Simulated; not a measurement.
# Lu2C: from a guess to a relaxed structure

Aim: relax a trial structure of Lu2C and see where it ends.

Program: an electronic-structure code. Level of theory: DFT PBE, scalar-relativistic, plane waves, PAW. These are calculated values, not measurements.

## Step 1: Starting point

It takes space group P6/mmm (No. 191, hexagonal). The conventional cell has a = 4.948 Å, b = 4.948 Å, c = 3.198 Å, α = 90.00°, β = 90.00°, γ = 120.00°. Around Lu (site symmetry -6m2) lie 5 Lu at 2.86 to 3.20 Å and 6 C at 3.27 Å. C (site symmetry 6/mmm) has 2 C at 3.20 Å and 12 Lu at 3.27 Å as nearest neighbours.

Structure file:

```
CELL_PARAMETERS angstrom
4.94757 0.00000 0.00000
-2.47379 4.28472 0.00000
0.00000 0.00000 3.19783
ATOMIC_POSITIONS crystal
Lu 0.33333 0.66667 0.50000
Lu 0.66667 0.33333 0.50000
C 0.00000 0.00000 0.00000
```

A structure generator made this guess: species swapped into a database cell of Li2Pd (P6/mmm, No. 191), with Lu on the Li sites and C on the Pd sites. The dimensions are guesses.

## Step 2: The guess as it stands, on a coarse mesh

The input, input.yaml:

```yaml
crystal:
  lattice:
    - [4.9475735, 0.0, 0.0]
    - [-2.47378675, 4.28472434, 0.0]
    - [0.0, 0.0, 3.19783167]
  atoms:
    - { symbol: Lu, position: [0.33333333, 0.66666667, 0.5] }
    - { symbol: Lu, position: [0.66666667, 0.33333333, 0.5] }
    - { symbol: C, position: [0.0, 0.0, 0.0] }
basis:
  ecutwfc: 420
kpoints:
  mp_grid: { grid: [6, 6, 6] }
hamiltonian:
  xc: pbe
scf:
  occupations: { method: gaussian, width: 0.1 }
  lower_state_search: "off"
output:
  forces: true
  stress: true
  eigenvalues: true
```

Launch:

```bash
> dft run input.yaml --threads 1 --pin off --max-ram 2048MiB --backend cpu --events-out ev --progress --plain --runs-dir out
```

Output (excerpt; [...] marks lines left out):

```text
Warning: RAYON_NUM_THREADS=1 ignored (pool sized by the plan → 1); use --threads N
[...]
Pseudopotentials: kind: paw
Pseudopotential: Lu, paw, valence charge 25, recommended cutoff 420 eV (normal), Lu.paw
Pseudopotential: C, paw, valence charge 4, recommended cutoff 420 eV (normal), C.paw
Functional definition: PBE
[...]
Crystal: 3 atoms, lattice volume = 67.791 Å³
Basis set: ecut = 420 eV, 1337 PW (Γ), exchange–correlation on 72×72×48 points (8 copies of the dense FFT grid, shifted against one another)
Bands: 33, of which v1, the nominal top of the filled ones, is band 27 counted from 1 (26 counted from 0)
Symmetry: 24 space group operations
Space group: P6/mmm (ITA 191), of the structure as read, at distance tolerance 4.1e-5 Å
k-points: 28 of 216
[...]
SCF iter   1: F=—  HF=-29709.807319 eV  |F-HF|=—  |Δ(HF+E_count)|=         —  Δρ=3.55e-3  dr2=1.14e-2  ethr=1.77e-3  ⟨swp⟩=5.0  Hψ=4097  notcnv=0
[...]
SCF iter   8: F=-29709.802103 eV  HF=-29709.802103 eV  |F-HF|=1.61e-8  |Δ(HF+E_count)|=   4.63e-8  Δρ=6.00e-6  dr2=2.29e-8  ethr=1.85e-10  ⟨swp⟩=10.7  Hψ=5673  notcnv=0
[...]
SCF converged after 8 iterations
Free energy (F): -29709.802103 eV
[...]
E sigma→0 (E₀):  -29709.796622 eV
Entropy (-TS):   -0.010963 eV (-3.654 meV/atom)
Fermi energy:    12.577915 eV
[...]
--- Forces (eV/Å), atoms counted from 1 ---
  atom   1  Lu     0.00000000     0.00000000     0.00000000
  atom   2  Lu    -0.00000000    -0.00000000     0.00000000
  atom   3  C      0.00000000     0.00000000     0.00000000
[...]
--- Stress (GPa, compression-positive) ---
       -3.931585      -0.000000       0.000000
       -0.000000      -3.931585       0.000000
        0.000000       0.000000      -9.100863
  P = ⅓ Tr σ = -5.6547 GPa (-56.547 kbar)
--- Band table (eV; the first three rows and the last of 28) ---
[...]
```

It took 4.8 s on 1 thread of Intel Xeon Platinum 8488C (Sapphire Rapids), shared host; peak memory 0.42 GiB.

From the probe: pressure -5.7 GPa, largest force 0.00 eV/Å, gap on this mesh none (metal). A guess like this is first relaxed loosely on the coarse mesh.

## Step 3: Coarse relaxation

input.yaml: that of step 2 with these lines changed.

```diff
@@ -22 +22,6 @@
   eigenvalues: true
+relax:
+  adjacent_minimum: "off"
+  f_tol: 0.04
+  max_steps: 70
+  cell: { stress_tol: 0.4 }
```

Launch:

```bash
> dft run input.yaml --threads 1 --pin off --max-ram 2048MiB --backend cpu --events-out ev --progress --plain --runs-dir out
```

Output:

```text
Warning: RAYON_NUM_THREADS=1 ignored (pool sized by the plan → 1); use --threads N
Engine: dft, x86_64-unknown-linux-gnu
Pseudopotentials: kind: paw
Pseudopotential: Lu, paw, valence charge 25, recommended cutoff 420 eV (normal), Lu.paw
Pseudopotential: C, paw, valence charge 4, recommended cutoff 420 eV (normal), C.paw
Functional definition: PBE
  parameter kappa = 0.804
  parameter beta = 0.06672455060314922
  exchange = pbe_x(kappa = kappa, mu = beta*pi^2/3)
  correlation = pbe_c(beta = beta)
Crystal: 3 atoms, lattice volume = 67.791 Å³
Basis set: ecut = 420 eV, 1337 PW (Γ), exchange–correlation on 72×72×48 points (8 copies of the dense FFT grid, shifted against one another)
Bands: 33, of which v1, the nominal top of the filled ones, is band 27 counted from 1 (26 counted from 0)
Symmetry: 24 space group operations
Space group: P6/mmm (ITA 191), of the structure as read, at distance tolerance 4.1e-5 Å
k-points: 28 of 216
Non-local potential: Lu, projectors of the file, l = 0: 3, l = 1: 2, l = 2: 2, l = 3: 3
Non-local potential: C, projectors of the file, l = 0: 2, l = 1: 2, l = 2: 1
PAW form: soft (Blöchl's): semilocal exchange-correlation on the pseudo side does not see the compensation charge
PAW one-centre angular grid: Lu, 590 points (default); XC on 64 Gauss nodes
PAW one-centre angular grid: C, 110 points (default); XC on 64 Gauss nodes
Initial density: superposition of atomic densities (neutral atoms: chi_scale 0, normalization atom), corrected by the library's trained network
Initial wavefunctions: pseudopotential atomic-orbital guess
Functional: x = pbe(κ = 0.804, μ = 0.2195149727645171), c = pbe(β = 0.06672455060314922)
SCF iter   1: F=—  HF=-29709.807318 eV  |F-HF|=—  |Δ(HF+E_count)|=         —  Δρ=3.55e-3  dr2=1.14e-2  ethr=1.77e-3  ⟨swp⟩=5.0  Hψ=4097  notcnv=0
preconditioner: auto → Kerker (q_TF=auto, 2.627 Å⁻¹)  [metal: Δε(μ)=0.027 eV  Ē_g=11.988 eV  σ=0.100 eV  W_gap=0.15  n_scr=26 (ndim 8)  ℏωp=31.9 eV  f_vac=0.000  D(μ)=2.19/eV (n_scr^D=8)]
SCF iter   2: F=—  HF=-29709.802103 eV  |F-HF|=—  |Δ(HF+E_count)|=   5.22e-3  Δρ=2.25e-3  dr2=3.91e-3  ethr=2.12e-5  ⟨swp⟩=2.6  Hψ=1953  notcnv=0
SCF iter   3: F=—  HF=-29709.803281 eV  |F-HF|=—  |Δ(HF+E_count)|=   1.18e-3  Δρ=1.37e-3  dr2=8.23e-4  ethr=7.24e-6  ⟨swp⟩=2.2  Hψ=1751  notcnv=0  defer=1
SCF iter   4: F=—  HF=-29709.802078 eV  |F-HF|=—  |Δ(HF+E_count)|=   1.20e-3  Δρ=4.75e-4  dr2=1.26e-4  ethr=1.52e-6  ⟨swp⟩=3.1  Hψ=2113  notcnv=0  defer=1
SCF iter   5: F=—  HF=-29709.802106 eV  |F-HF|=—  |Δ(HF+E_count)|=   2.82e-5  Δρ=1.95e-4  dr2=2.89e-5  ethr=2.33e-7  ⟨swp⟩=2.0  Hψ=1579  notcnv=0
SCF iter   6: F=—  HF=-29709.802103 eV  |F-HF|=—  |Δ(HF+E_count)|=   3.64e-6  Δρ=5.18e-5  dr2=1.48e-6  ethr=5.35e-8  ⟨swp⟩=2.0  Hψ=1655  notcnv=0
SCF iter   7: F=—  HF=-29709.802103 eV  |F-HF|=—  |Δ(HF+E_count)|=   7.13e-7  Δρ=1.96e-5  dr2=3.45e-7  ethr=2.75e-9  ⟨swp⟩=3.0  Hψ=1708  notcnv=0
SCF iter   8: F=-29709.802103 eV  HF=-29709.802103 eV  |F-HF|=1.58e-8  |Δ(HF+E_count)|=   4.62e-8  Δρ=6.00e-6  dr2=2.29e-8  ethr=1.85e-10  ⟨swp⟩=10.6  Hψ=5682  notcnv=0
SCF 1 converged in 8 iterations: F = -29709.802103 eV  dr2 = 2.29e-8
relax step   1: F+E_penalty+E_count = -29709.80210327 eV  Δ(F+E_penalty+E_count) = +0.000e0 eV  max|allowed force component| = 6.977e-17 eV/Å  Δτ_max = 0.0000 Å  P = -5.655 GPa  Ω = 67.791 Å³  (8 SCF iters, dr2 threshold 1.00e-7 eV, accepted)
Crystal: 3 atoms, lattice volume = 62.235 Å³
Basis set: ecut = 420 eV, 1193 PW (Γ), exchange–correlation on 72×72×48 points (8 copies of the dense FFT grid, shifted against one another)
Initial density: handed on by an earlier stage of this run
Initial wavefunctions: those handed on with the density
iter 1 solved again at ethr=4.63e-4 eV; its pass at ethr=3.10e-3 eV (dr2=2.50e-1 eV) is discarded
SCF iter   1: F=—  HF=-29710.025631 eV  |F-HF|=—  |Δ(HF+E_count)|=         —  Δρ=1.26e-2  dr2=2.48e-1  ethr=4.63e-4  ⟨swp⟩=2.0  Hψ=7292  notcnv=0
preconditioner: auto → Kerker (q_TF=auto, 2.665 Å⁻¹)  [metal: Δε(μ)=0.011 eV  Ē_g=12.078 eV  σ=0.100 eV  W_gap=0.06  n_scr=26 (ndim 8)  ℏωp=33.3 eV  f_vac=0.000  D(μ)=2.92/eV (n_scr^D=26)]
SCF iter   2: F=—  HF=-29709.990405 eV  |F-HF|=—  |Δ(HF+E_count)|=   3.52e-2  Δρ=4.13e-3  dr2=1.71e-2  ethr=4.60e-4  ⟨swp⟩=2.2  Hψ=1194  notcnv=0
SCF iter   3: F=—  HF=-29709.988215 eV  |F-HF|=—  |Δ(HF+E_count)|=   2.19e-3  Δρ=2.77e-3  dr2=6.48e-3  ethr=3.16e-5  ⟨swp⟩=2.2  Hψ=1509  notcnv=0
SCF iter   4: F=—  HF=-29709.986359 eV  |F-HF|=—  |Δ(HF+E_count)|=   1.86e-3  Δρ=7.05e-4  dr2=1.03e-3  ethr=1.20e-5  ⟨swp⟩=2.0  Hψ=1551  notcnv=0
SCF iter   5: F=—  HF=-29709.986224 eV  |F-HF|=—  |Δ(HF+E_count)|=   1.35e-4  Δρ=3.36e-4  dr2=6.95e-5  ethr=1.91e-6  ⟨swp⟩=2.2  Hψ=1704  notcnv=0
SCF iter   6: F=—  HF=-29709.986197 eV  |F-HF|=—  |Δ(HF+E_count)|=   2.68e-5  Δρ=2.43e-4  dr2=3.17e-5  ethr=1.29e-7  ⟨swp⟩=3.0  Hψ=2238  notcnv=0
SCF iter   7: F=—  HF=-29709.986182 eV  |F-HF|=—  |Δ(HF+E_count)|=   1.47e-5  Δρ=8.28e-5  dr2=4.38e-6  ethr=5.87e-8  ⟨swp⟩=3.4  Hψ=2374  notcnv=0
SCF iter   8: F=—  HF=-29709.986182 eV  |F-HF|=—  |Δ(HF+E_count)|=   2.08e-7  Δρ=3.66e-5  dr2=9.87e-7  ethr=8.12e-9  ⟨swp⟩=2.1  Hψ=1678  notcnv=0
SCF iter   9: F=-29709.986182 eV  HF=-29709.986182 eV  |F-HF|=1.28e-8  |Δ(HF+E_count)|=   1.77e-8  Δρ=8.69e-6  dr2=4.45e-8  ethr=5.56e-10  ⟨swp⟩=11.4  Hψ=6089  notcnv=0
SCF 2 converged in 9 iterations: F = -29709.986182 eV  dr2 = 4.45e-8
relax step   2: F+E_penalty+E_count = -29709.98618248 eV  Δ(F+E_penalty+E_count) = -1.841e-1 eV  max|allowed force component| = 4.472e-17 eV/Å  Δτ_max = 0.0000 Å  P = -3.017 GPa  Ω = 62.235 Å³  energy of the carried Pulay correction = +3.636e-3 eV  (9 SCF iters, dr2 threshold 3.00e-7 eV, accepted)
Crystal: 3 atoms, lattice volume = 56.910 Å³
Basis set: ecut = 420 eV, 1119 PW (Γ), exchange–correlation on 72×72×48 points (8 copies of the dense FFT grid, shifted against one another)
iter 1 solved again at ethr=2.11e-4 eV; its pass at ethr=3.10e-3 eV (dr2=1.14e-1 eV) is discarded
SCF iter   1: F=—  HF=-29710.061987 eV  |F-HF|=—  |Δ(HF+E_count)|=         —  Δρ=9.95e-3  dr2=1.14e-1  ethr=2.11e-4  ⟨swp⟩=2.0  Hψ=6685  notcnv=0
preconditioner: auto → Kerker (q_TF=auto, 2.705 Å⁻¹)  [metal: Δε(μ)=0.012 eV  Ē_g=12.187 eV  σ=0.100 eV  W_gap=0.07  n_scr=26 (ndim 8)  ℏωp=34.8 eV  f_vac=0.000  D(μ)=2.91/eV (n_scr^D=26)]
SCF iter   2: F=—  HF=-29710.043684 eV  |F-HF|=—  |Δ(HF+E_count)|=   1.83e-2  Δρ=3.79e-3  dr2=1.40e-2  ethr=2.11e-4  ⟨swp⟩=3.1  Hψ=1515  notcnv=0
SCF iter   3: F=—  HF=-29710.040960 eV  |F-HF|=—  |Δ(HF+E_count)|=   2.72e-3  Δρ=2.40e-3  dr2=4.75e-3  ethr=2.60e-5  ⟨swp⟩=2.0  Hψ=1412  notcnv=0
SCF iter   4: F=—  HF=-29710.039865 eV  |F-HF|=—  |Δ(HF+E_count)|=   1.09e-3  Δρ=1.10e-3  dr2=1.61e-3  ethr=8.79e-6  ⟨swp⟩=2.0  Hψ=1793  notcnv=0  defer=1
SCF iter   5: F=—  HF=-29710.039377 eV  |F-HF|=—  |Δ(HF+E_count)|=   4.88e-4  Δρ=5.65e-4  dr2=2.15e-4  ethr=2.99e-6  ⟨swp⟩=2.2  Hψ=1510  notcnv=0  defer=1
SCF iter   6: F=—  HF=-29710.039330 eV  |F-HF|=—  |Δ(HF+E_count)|=   4.70e-5  Δρ=1.53e-4  dr2=1.32e-5  ethr=3.99e-7  ⟨swp⟩=2.0  Hψ=1498  notcnv=0  defer=1
SCF iter   7: F=—  HF=-29710.039333 eV  |F-HF|=—  |Δ(HF+E_count)|=   2.94e-6  Δρ=6.34e-5  dr2=1.57e-6  ethr=2.44e-8  ⟨swp⟩=2.3  Hψ=1669  notcnv=0  defer=1
SCF iter   8: F=-29710.039333 eV  HF=-29710.039333 eV  |F-HF|=5.69e-8  |Δ(HF+E_count)|=   6.16e-8  Δρ=1.76e-5  dr2=1.52e-7  ethr=5.56e-10  ⟨swp⟩=11.9  Hψ=6195  notcnv=0
SCF 3 converged in 8 iterations: F = -29710.039333 eV  dr2 = 1.52e-7
relax step   3: F+E_penalty+E_count = -29710.03933307 eV  Δ(F+E_penalty+E_count) = -5.315e-2 eV  max|allowed force component| = 1.156e-16 eV/Å  Δτ_max = 0.0000 Å  P = +0.390 GPa  Ω = 56.910 Å³  energy of the carried Pulay correction = +7.463e-3 eV  (8 SCF iters, dr2 threshold 3.00e-7 eV, accepted)
Crystal: 3 atoms, lattice volume = 57.475 Å³
Basis set: ecut = 420 eV, 1131 PW (Γ), exchange–correlation on 72×72×48 points (8 copies of the dense FFT grid, shifted against one another)
iter 1 solved again at ethr=2.98e-6 eV; its pass at ethr=3.10e-3 eV (dr2=1.61e-3 eV) is discarded
SCF iter   1: F=—  HF=-29710.039865 eV  |F-HF|=—  |Δ(HF+E_count)|=         —  Δρ=1.20e-3  dr2=1.61e-3  ethr=2.98e-6  ⟨swp⟩=3.2  Hψ=5405  notcnv=0
preconditioner: auto → Kerker (q_TF=auto, 2.700 Å⁻¹)  [metal: Δε(μ)=0.014 eV  Ē_g=12.237 eV  σ=0.100 eV  W_gap=0.08  n_scr=26 (ndim 8)  ℏωp=34.6 eV  f_vac=0.000  D(μ)=3.07/eV (n_scr^D=32)]
SCF iter   2: F=—  HF=-29710.039644 eV  |F-HF|=—  |Δ(HF+E_count)|=   2.21e-4  Δρ=6.21e-4  dr2=5.54e-4  ethr=2.98e-6  ⟨swp⟩=2.0  Hψ=1400  notcnv=0
SCF iter   3: F=—  HF=-29710.039612 eV  |F-HF|=—  |Δ(HF+E_count)|=   3.27e-5  Δρ=3.27e-4  dr2=6.14e-5  ethr=1.03e-6  ⟨swp⟩=2.1  Hψ=1453  notcnv=0
SCF iter   4: F=—  HF=-29710.039528 eV  |F-HF|=—  |Δ(HF+E_count)|=   8.35e-5  Δρ=1.59e-4  dr2=1.35e-5  ethr=1.14e-7  ⟨swp⟩=3.0  Hψ=1998  notcnv=0
SCF iter   5: F=—  HF=-29710.039527 eV  |F-HF|=—  |Δ(HF+E_count)|=   6.89e-7  Δρ=6.34e-5  dr2=2.96e-6  ethr=2.51e-8  ⟨swp⟩=2.1  Hψ=1709  notcnv=0
SCF iter   6: F=—  HF=-29710.039527 eV  |F-HF|=—  |Δ(HF+E_count)|=   8.07e-7  Δρ=1.82e-5  dr2=1.84e-7  ethr=5.56e-10  ⟨swp⟩=7.9  Hψ=6620  notcnv=0
SCF iter   7: F=-29710.039527 eV  HF=-29710.039527 eV  |F-HF|=7.61e-8  |Δ(HF+E_count)|=   1.85e-7  Δρ=1.45e-5  dr2=8.51e-8  ethr=3.40e-10  ⟨swp⟩=7.2  Hψ=4934  notcnv=0
SCF 4 converged in 7 iterations: F = -29710.039527 eV  dr2 = 8.51e-8
relax step   4: F+E_penalty+E_count = -29710.03952677 eV  Δ(F+E_penalty+E_count) = -1.937e-4 eV  max|allowed force component| = 2.313e-17 eV/Å  Δτ_max = 0.0000 Å  P = -0.063 GPa  Ω = 57.475 Å³  energy of the carried Pulay correction = +7.042e-3 eV  (7 SCF iters, dr2 threshold 3.00e-7 eV, accepted)
Basis set: ecut = 420 eV, 1131 PW (Γ), exchange–correlation on 64×64×40 points (8 copies of the dense FFT grid, shifted against one another)
Initial wavefunctions: pseudopotential atomic-orbital guess (no wavefunctions were taken with the density)
iter 1 solved again at ethr=4.04e-8 eV; its pass at ethr=3.10e-3 eV (dr2=2.18e-5 eV) is discarded
SCF iter   1: F=—  HF=-29710.035760 eV  |F-HF|=—  |Δ(HF+E_count)|=         —  Δρ=2.30e-4  dr2=6.81e-6  ethr=4.04e-8  ⟨swp⟩=5.9  Hψ=8602  notcnv=0
preconditioner: auto → Kerker (q_TF=auto, 2.700 Å⁻¹)  [metal: Δε(μ)=0.008 eV  Ē_g=12.229 eV  σ=0.100 eV  W_gap=0.05  n_scr=26 (ndim 8)  ℏωp=34.6 eV  f_vac=0.000  D(μ)=3.06/eV (n_scr^D=32)]
SCF iter   2: F=—  HF=-29710.035784 eV  |F-HF|=—  |Δ(HF+E_count)|=   2.43e-5  Δρ=1.48e-4  dr2=3.80e-6  ethr=1.26e-8  ⟨swp⟩=3.1  Hψ=2039  notcnv=0
SCF iter   3: F=—  HF=-29710.035786 eV  |F-HF|=—  |Δ(HF+E_count)|=   1.52e-6  Δρ=8.52e-5  dr2=6.62e-7  ethr=7.05e-9  ⟨swp⟩=3.8  Hψ=2392  notcnv=0
SCF iter   4: F=—  HF=-29710.035788 eV  |F-HF|=—  |Δ(HF+E_count)|=   2.03e-6  Δρ=3.29e-5  dr2=1.18e-7  ethr=1.23e-9  ⟨swp⟩=2.0  Hψ=1493  notcnv=0
SCF iter   5: F=—  HF=-29710.035788 eV  |F-HF|=—  |Δ(HF+E_count)|=   3.44e-7  Δρ=9.30e-6  dr2=1.01e-8  ethr=2.19e-10  ⟨swp⟩=2.2  Hψ=1740  notcnv=0
SCF iter   6: F=-29710.035788 eV  HF=-29710.035788 eV  |F-HF|=4.44e-10  |Δ(HF+E_count)|=   2.92e-8  Δρ=1.75e-6  dr2=8.24e-10  ethr=3.56e-12  ⟨swp⟩=6.7  Hψ=6415  notcnv=0
SCF 5 converged in 6 iterations: F = -29710.035788 eV  dr2 = 8.24e-10
relax step   5: F+E_penalty+E_count = -29710.03578802 eV  Δ(F+E_penalty+E_count) = +3.739e-3 eV  max|allowed force component| = 1.850e-17 eV/Å  Δτ_max = 0.0000 Å  P = -0.151 GPa  Ω = 57.475 Å³  stress off target by 1.85e-1 GPa  SCF on the basis re-selected at this cell (its energy is not comparable with the rows above)  (6 SCF iters)
basis re-selected at this cell: Δ(F+E_penalty+E_count) = +3.739e-3 eV, ΔP = -0.089 GPa vs the last step (what re-selecting the basis moved, of the pressure what is left beyond the Pulay correction that the steps carried, after the strain that the cell walked since its last selection, with what the two solves' SCF thresholds leave and, on support functions, any second-order correction that the steps lacked; it is no measure of the basis error at this ecutwfc). The dense FFT grid was sized anew with the basis: this SCF ran on 32×32×20 points, the steps before it on 36×36×24, so part of this shift can come from that change (see relax.cell in the input reference). This SCF's stress stands 1.85e-1 GPa from its target on what of the cell is left free (relax.cell.stress_tol is 4.00e-1 GPa) and its largest allowed force component is 1.85e-17 eV/Å (relax.f_tol is 4.00e-2 eV/Å): within both
SCF converged after 6 iterations
Free energy (F): -29710.035788 eV
Harris-Foulkes:  -29710.035788 eV  (|F-HF|=4.44e-10)
Internal energy: -29710.020453 eV  (E = F + TS)
E sigma→0 (E₀):  -29710.028120 eV
Entropy (-TS):   -0.015335 eV (-5.112 meV/atom)
Fermi energy:    15.242934 eV
--- Per-component energies (eV) ---
  E_band       = 90.902210
  E_kinetic    = 921.788659
  E_local      = -13704.542888  (includes V_loc(G=0)·N_el)
  E_nonlocal   = 1181.623376
  E_hartree    = 5786.073715
  E_xc         = -483.952841
  E_vxc        = -575.655647  (∫ρ·V_xc dr)
  E_paw        = -14847.890875  (= ΣΔE_a)
  E_vpaw       = 695.539244  (= ΣTr[D̂ρ^β])
  E_aug_tail   = 0.000080  (compensation charges beyond the density's cutoff)
  E_ewald      = -8563.119678
  E_smearing   = -0.015335  (= −TS)
  E_closure    = 0.000000  (closes the sum)
  Σ components = -29710.035788   (vs F -29710.035788, Δ=0.00e0)
--- Forces (eV/Å), atoms counted from 1 ---
  atom   1  Lu    -0.00000000    -0.00000000    -0.00000000
  atom   2  Lu     0.00000000     0.00000000     0.00000000
  atom   3  C     -0.00000000     0.00000000     0.00000000
  max |Σ_I F_I| component: 6.31e-30 eV/Å
--- Stress (GPa, compression-positive) ---
       -0.134432       0.000000      -0.000000
        0.000000      -0.134432      -0.000000
       -0.000000      -0.000000      -0.185486
  P = ⅓ Tr σ = -0.1515 GPa (-1.515 kbar)
--- Band table (eV; the first three rows and the last of 28) ---
  k-point 0: bands = ["-41.3003", "-41.0446", "-12.6741", "-12.6741", "-11.4017", "-11.3997", "-11.3997", "-11.0933", "4.9170", "9.7862", "9.8431", "9.9285", "9.9285", "10.0290", "10.0290", "10.0345", "10.0345", "10.0590", "10.0728", "10.0728", "10.1066", "10.1118", "10.1767", "12.5201", "12.6443", "12.6443", "15.1833", "15.4302", "16.8716", "16.8716", "17.1761", "19.4935", "19.4935"]
  k-point 1: bands = ["-41.2813", "-41.0268", "-12.6372", "-12.6372", "-11.7068", "-11.3724", "-11.3724", "-11.3593", "5.3090", "9.7974", "9.8457", "9.9475", "9.9475", "10.0057", "10.0193", "10.0193", "10.0393", "10.0393", "10.0670", "10.0670", "10.1073", "10.1121", "10.1221", "12.9178", "12.9178", "13.3977", "14.5358", "16.1691", "16.1691", "16.8872", "17.2434", "18.5210", "18.5210"]
  k-point 2: bands = ["-41.2432", "-40.9912", "-12.5626", "-12.5626", "-12.2760", "-11.8619", "-11.3172", "-11.3172", "6.2672", "9.8115", "9.8509", "9.9462", "9.9649", "9.9649", "10.0048", "10.0048", "10.0307", "10.0307", "10.0508", "10.1088", "10.1088", "10.1090", "10.1127", "12.1886", "13.5869", "13.5869", "14.6357", "14.6357", "16.2031", "17.9307", "18.1558", "18.1558", "18.3891"]
  k-point 27: bands = ["-41.0998", "-41.0998", "-12.6844", "-12.3237", "-12.3237", "-11.9217", "-11.9217", "-11.1017", "6.7405", "9.9243", "9.9243", "9.9267", "9.9468", "9.9468", "9.9678", "9.9678", "10.0373", "10.0373", "10.0451", "10.0953", "10.1163", "10.1163", "10.1533", "12.0795", "12.8227", "12.8227", "14.4085", "16.1126", "16.1126", "16.8311", "18.5863", "18.5863", "19.7448"]
--- Relaxed structure (4 steps of the walk, 4 accepted, 1 SCFs on fresh bases) ---
  F+E_penalty+E_count = -29710.03578802 eV   max|allowed force component| = 1.850e-17 eV/Å   (the final SCF, on the basis selected at the relaxed cell)
  cell:  # Å, volume = 57.4747 Å³
    - [4.7478605125831095, -1.9279529988637814e-33, 1.0959866497218002e-17]
    - [-2.3739302562915547, 4.111767817521979, -5.479933248609001e-18]
    - [7.083837799674299e-18, 2.0139309429776314e-34, 2.9440816184560687]
  atoms:
    - { symbol: Lu, position: [0.33333333333333326, 0.6666666666666665, 0.5] }
    - { symbol: Lu, position: [0.6666666666666665, 0.33333333333333326, 0.5] }
    - { symbol: C, position: [1.3382200799422027e-36, 1.9977221320212596e-35, 0.0] }
```

Wall time 24 s (1 thread of Intel Xeon Platinum 8488C (Sapphire Rapids), shared host); peak memory 0.44 GiB.

Relaxation path:

| step | E - E(step 1) (eV/cell) | largest force component (eV/Å) | pressure (GPa) | volume (Å³) |
| --- | --- | --- | --- | --- |
| 1 | 0.0000 | 0.0000 | -5.65 | 67.79 |
| 2 | -0.1841 | 0.0000 | -3.02 | 62.23 |
| 3 | -0.2372 | 0.0000 | 0.39 | 56.91 |
| 4 | -0.2374 | 0.0000 | -0.06 | 57.47 |
| 5 | -0.2337 | 0.0000 | -0.15 | 57.47 |

Step 1 is the start. Step 5 repeats the geometry before it on a plane-wave basis chosen anew for that cell, so its energy need not be comparable with the rows above.

|  | before | after | change |
| --- | --- | --- | --- |
| a (Å) | 4.948 | 4.748 | -4.0 % |
| b (Å) | 4.948 | 4.748 | -4.0 % |
| c (Å) | 3.198 | 2.944 | -7.9 % |
| volume (Å³/atom) | 22.60 | 19.16 | -15.2 % |
| shortest distance (Å) | 2.856 | 2.741 | -4.0 % |
| space group (0.01 Å) | P6/mmm | P6/mmm | same |

The run keeps the 24 symmetry operations of the start, so it could not have lowered the symmetry.

(Part 1 of 2 ends here.)
